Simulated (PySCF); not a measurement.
# C2H3NSm (Sm(MeCN)2+): the cost of one run

The runs use PySCF 2.14.0; PBE0, Sm lcecp-0-SVP with ECP52, N def2-SVP, C def2-SVP, H def2-SVP; scalar-relativistic core potentials, no spin–orbit coupling.

1 further run of the same task is left out (for a known fault of the program).

### Step 1. The starting structure

7 atoms, charge 2, spin multiplicity 1.

Bond lengths: Sm1–N2 2.717 Å, N2–C3 1.160 Å, C3–C4 1.460 Å, C4–H5 1.090 Å, C4–H6 1.090 Å, C4–H7 1.090 Å. Angles: Sm1–N2–C3 180.0°, N2–C3–C4 180.0°, C3–C4–H5 109.5°, C3–C4–H6 109.5°, C3–C4–H7 109.5°, H5–C4–H6 109.5°, H5–C4–H7 109.5°, H6–C4–H7 109.5°.

As a file:

```
Sm    0.0000    0.0000    0.0000
N     0.0000    0.0000    2.7175
C     0.0000    0.0000    3.8775
C     0.0000    0.0000    5.3375
H    -1.0277    0.0000    5.7008
H     0.5138   -0.8900    5.7008
H     0.5138    0.8900    5.7008
```

Formal oxidation states: Sm +2. Each metal's 6 4f electrons lie in its core potential, so multiplicities, spins and levels count the valence alone.

### Step 2. SCF at the start, singlet

File run.py (the lines that set the calculation):

```python
mol = gto.M(atom='''
Sm     0.00000     0.00000     0.00000
N      0.00000     0.00000     2.71750
C      0.00000     0.00000     3.87750
C      0.00000     0.00000     5.33750
H     -1.02770     0.00000     5.70080
H      0.51380    -0.89000     5.70080
H      0.51380     0.89000     5.70080''',
    basis={'Sm': 'lcecp-0-SVP', 'N': 'def2-SVP', 'C': 'def2-SVP', 'H': 'def2-SVP'},
    ecp={'Sm': 'lcecp-0-SVP'},
    charge=2, spin=0)
mf = dft.RKS(mol, xc='PBE0')
mf.grids.atom_grid = (50, 194)  # f atoms: unpruned, at least (60, 302)
mf = mf.density_fit()  # fitting sets: Sm AutoAux, N def2-universal-JKFIT, C def2-universal-JKFIT, H def2-universal-JKFIT
mf.conv_tol = 1e-08; mf.max_cycle = 55
mf.kernel(dm0)  # dm0: free metal ions and neutral atoms
```

The run is started by

```sh
OMP_NUM_THREADS=2 python run.py
```

What time and memory should one allow on 2 threads of Intel Xeon Platinum 8488C (Sapphire Rapids), shared host?

About 2.3 s, with a peak of 0.51 GiB.
